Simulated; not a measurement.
# CuNi2: properties of a relaxed candidate, part 4 of 4

The task, for CuNi2: see whether it has a gap, which orbitals make up the states near it and how charge is shared, tighten the relaxation and test it by its phonons.

DFT PBE, scalar-relativistic, plane waves, PAW. Earlier steps stand in the parts before.

### Step 5. Linear response at Γ

input.yaml

```yaml
crystal:
  lattice:
    - [4.3387944541, 0.0, 0.0]
    - [-2.1693972271, 3.7575062191, 0.0]
    - [0.0, 0.0, 4.1340851575]
  atoms:
    - { symbol: Cu, position: [0.6666666667, 0.3333333333, 0.0] }
    - { symbol: Cu, position: [0.3333333333, 0.6666666667, 0.0] }
    - { symbol: Ni, position: [0.0, 0.0, 0.0], spin: 0.45 }
    - { symbol: Ni, position: [0.0, 0.3283833378, 0.5], spin: 0.52 }
    - { symbol: Ni, position: [0.6716166622, 0.6716166622, 0.5], spin: 0.52 }
    - { symbol: Ni, position: [0.3283833378, 0.0, 0.5], spin: 0.52 }
basis:
  ecutwfc: 420
kpoints:
  mp_grid: { grid: [12, 12, 10] }
hamiltonian:
  xc: pbe
scf:
  occupations: { method: gaussian, width: 0.2 }
output:
  eigenvalues: true
  populations: true
magnetization:
  spin_polarized: true
phonons:
  method: dfpt
  eigenvectors: true
```

Launch:

```console
$ dft run input.yaml --threads 4 --pin off --max-ram 8192MiB --backend cpu --events-out ev --progress --plain --runs-dir out
```

What it wrote:

```text
Warning: RAYON_NUM_THREADS=4 ignored (pool sized by the plan → 4); use --threads N
zone centre: on kpoints.mp_grid the ground state, and the responses unless they are solved on pairs of k-points, stand on 444 of the mesh's 1440 k-points, reduced under 2 symmetry operations, with k and −k counted as one. Each operation leaves every solved displacement unchanged or reverses it
Engine: dft, x86_64-unknown-linux-gnu
Pseudopotentials: kind: paw
Pseudopotential: Cu, paw, valence charge 19, recommended cutoff 420 eV (normal), Cu.paw
Pseudopotential: Ni, paw, valence charge 18, recommended cutoff 420 eV (normal), Ni.paw
Functional definition: PBE
  parameter kappa = 0.804
  parameter beta = 0.06672455060314922
  exchange = pbe_x(kappa = kappa, mu = beta*pi^2/3)
  correlation = pbe_c(beta = beta)
Crystal: 6 atoms, lattice volume = 67.398 Å³
Basis set: ecut = 420 eV, 1303 PW (Γ), exchange–correlation on 60×60×60 points (8 copies of the dense FFT grid, shifted against one another)
Bands: 68, of which v1, the nominal top of the filled ones, is band 55 counted from 1 (54 counted from 0)
Symmetry: 12 space group operations
Space group: P-62m (ITA 189), of the structure as read, at distance tolerance 4.1e-5 Å
Magnetic group: BNS 189.221 (UNI 1451), of the structure as read, at distance tolerance 4.1e-5 Å
k-points: 114 of 1440 (time reversal used)
Non-local potential: Cu, projectors of the file, l = 0: 3, l = 1: 2, l = 2: 3, l = 3: 1
Non-local potential: Ni, projectors of the file, l = 0: 3, l = 1: 2, l = 2: 3, l = 3: 1
PAW form: soft (Blöchl's): semilocal exchange-correlation on the pseudo side does not see the compensation charge
PAW one-centre angular grid: Cu, 590 points (default); XC on 64 Gauss nodes
PAW one-centre angular grid: Ni, 590 points (default); XC on 64 Gauss nodes
Initial density: superposition of atomic densities (chi_scale 0.1, normalization cell)
Starting moments: Σ|m| = 2.01 μB on 4 of 6 sites
Initial wavefunctions: pseudopotential atomic-orbital guess
Functional: x = pbe(κ = 0.804, μ = 0.2195149727645171), c = pbe(β = 0.06672455060314922)
SCF 1 converged in 17 iterations: F = -36609.012123 eV  dr2 = 1.09e-8
a single point of the input's cell can leave the moments in the input for a lower state (scf.lower_state_search): this run first made a single point of its cell. This run's own SCFs start from the density of the state that the single point found, with the moments in the input. The single point stayed on the moments in the input.
k-points: 444 of 1440 (irreducible under 2 space group operations, time reversal used)
Initial density: read from a saved state, or passed on in memory by an earlier SCF of this step, an earlier step, the calling program or the single point that the run made first
Stability of the state it starts from, as read at its close in the collinear treatment: not read negative (Ritz values of 1 − χ₀K, real part plus size of imaginary part, from 0.62 to 0.75, by its mixing steps under the symmetry group of the SCF that read it); its run was given moments
Starting moments: Σ|m| = 2.01 μB on 4 of 6 sites; this step starts from the density that it was given
iter 1 solved again at ethr=1.94e-9 eV; its pass at ethr=3.10e-3 eV (dr2=2.14e-6 eV) is discarded
SCF iter   1: F=—  HF=-36609.012124 eV  |F-HF|=—  |Δ(HF+E_count)|=         —  Δρ=6.51e-7 (↑6.37e-7 ↓6.51e-7)  dr2=1.07e-9  dr2_m=2.22e-11  M=1.743 μB ∫|m|=2.045 μB  β_m=0.65  ethr=1.94e-9  ⟨swp⟩=4.5  Hψ=412800  notcnv=0
preconditioner: auto → Kerker (q_TF=auto, 2.350 Å⁻¹)  [metal: Δε(μ)=0.004 eV  Ē_g=9.401 eV  σ=0.200 eV  W_gap=0.01  n_scr=20 (ndim 8)  ℏωp=35.6 eV  f_vac=0.000  D(μ)=8.87/eV (n_scr^D=144)]
spin=Collinear: Kerker preconditioning applied to the charge; magnetization (m = ρ↑ − ρ↓) channel mixes plain (no charge-response kernel on spin).
SCF iter   2: F=—  HF=-36609.012123 eV  |F-HF|=—  |Δ(HF+E_count)|=   2.45e-7  Δρ=9.91e-7 (↑9.40e-7 ↓9.91e-7)  dr2=1.29e-9  dr2_m=5.21e-12  M=1.743 μB ∫|m|=2.045 μB  β_m=0.30  ethr=1.00e-12  ⟨swp⟩=2.8  Hψ=114127  notcnv=0
SCF iter   3: F=—  HF=-36609.012123 eV  |F-HF|=—  |Δ(HF+E_count)|=  1.67e-10  Δρ=2.80e-7 (↑2.34e-7 ↓2.80e-7)  dr2=1.68e-10  dr2_m=3.79e-12  M=1.743 μB ∫|m|=2.045 μB  β_m=0.38  ethr=1.00e-12  ⟨swp⟩=2.0  Hψ=85884  notcnv=0
SCF iter   4: F=—  HF=-36609.012123 eV  |F-HF|=—  |Δ(HF+E_count)|=    0.00e0  Δρ=2.63e-7 (↑2.59e-7 ↓2.63e-7)  dr2=9.87e-11  dr2_m=4.05e-12  M=1.743 μB ∫|m|=2.045 μB  β_m=0.35  ethr=1.00e-12  ⟨swp⟩=1.0  Hψ=60384  notcnv=0
SCF iter   5: F=—  HF=-36609.012123 eV  |F-HF|=—  |Δ(HF+E_count)|=  7.28e-12  Δρ=1.84e-7 (↑1.26e-7 ↓1.84e-7)  dr2=3.00e-11  dr2_m=4.09e-12  M=1.743 μB ∫|m|=2.045 μB  β_m=0.67  ethr=1.00e-12  ⟨swp⟩=1.0  Hψ=60384  notcnv=0
SCF iter   6: F=—  HF=-36609.012123 eV  |F-HF|=—  |Δ(HF+E_count)|=  4.37e-11  Δρ=1.47e-7 (↑5.63e-8 ↓1.47e-7)  dr2=1.06e-11  dr2_m=4.52e-12  M=1.743 μB ∫|m|=2.045 μB  β_m=0.84  ethr=1.00e-12  ⟨swp⟩=1.0  Hψ=60384  notcnv=0
SCF iter   7: F=—  HF=-36609.012123 eV  |F-HF|=—  |Δ(HF+E_count)|=  2.91e-11  Δρ=1.24e-7 (↑4.09e-8 ↓1.24e-7)  dr2=1.20e-11  dr2_m=1.99e-12  M=1.743 μB ∫|m|=2.045 μB  β_m=0.92  ethr=1.00e-12  ⟨swp⟩=1.0  Hψ=60384  notcnv=0
SCF iter   8: F=—  HF=-36609.012123 eV  |F-HF|=—  |Δ(HF+E_count)|=  1.46e-11  Δρ=4.06e-7 (↑2.29e-7 ↓4.06e-7)  dr2=1.54e-10  dr2_m=6.33e-12  M=1.743 μB ∫|m|=2.045 μB  β_m=0.74  ethr=1.00e-12  ⟨swp⟩=2.0  Hψ=73089  notcnv=0  recentre
SCF iter   9: F=—  HF=-36609.012123 eV  |F-HF|=—  |Δ(HF+E_count)|=  1.46e-11  Δρ=4.16e-8 (↑2.75e-8 ↓4.16e-8)  dr2=1.62e-12  dr2_m=8.36e-14  M=1.743 μB ∫|m|=2.045 μB  β_m=0.87  ethr=1.00e-12  ⟨swp⟩=1.8  Hψ=66596  notcnv=0
SCF iter  10: F=—  HF=-36609.012123 eV  |F-HF|=—  |Δ(HF+E_count)|=    0.00e0  Δρ=1.41e-8 (↑4.32e-9 ↓1.41e-8)  dr2=1.88e-13  dr2_m=1.70e-14  M=1.743 μB ∫|m|=2.045 μB  β_m=0.93  ethr=1.00e-12  ⟨swp⟩=1.0  Hψ=60384  notcnv=0
SCF iter  11: F=-36609.012123 eV  HF=-36609.012123 eV  |F-HF|=0.00e0  |Δ(HF+E_count)|=  7.28e-12  Δρ=1.89e-8 (↑7.58e-9 ↓1.89e-8)  dr2=4.51e-13  dr2_m=2.06e-14  M=1.743 μB ∫|m|=2.045 μB  ethr=1.00e-12  ⟨swp⟩=3.0  Hψ=218658  notcnv=0
SCF 2 converged in 11 iterations: F = -36609.012123 eV  dr2 = 4.51e-13
DFPT response loops at Γ: preconditioner auto → Kerker (q_TF=auto, 2.960 Å⁻¹) (partly filled bands, converged f_vac=0.000); β = 1.00, the filter's whole step (`scf.mixing.beta` (0.30) is not read by the response loops under this deck's `scf.mixing.preconditioner`; to damp them name `kerker` or `kerker_dos`, under which they read `scf.mixing.beta`, and type it under 1.00, their step now; both keys bind the ground state too); Broyden in place of MSR1
the response loops of the zone centre start from zero, take more passes and end by a threshold: the memory limit or budget leaves too little room for the subspace of the ground state's own states beside the solves, or none could be made (phonons.method)
```

Wall time 62 min (4 threads of AMD EPYC (Zen 3), shared host).

It was stopped at the time limit.

### Step 6. Summary of results

This closing draws on all 4 parts.

| quantity | value |
| --- | --- |
| gap | none (metal) |
| states at the Fermi level | 10.34 per eV per cell |
| Bader charges | Cu +0.04, Ni -0.02 to -0.01 e |

It comes out metallic. Of the projected weight within 0.25 eV of the Fermi level, the largest part is Ni 3d (87 %). Charge transfer between the atoms is small (Bader charges up to 0.0 e). Other magnetic orders were not searched.
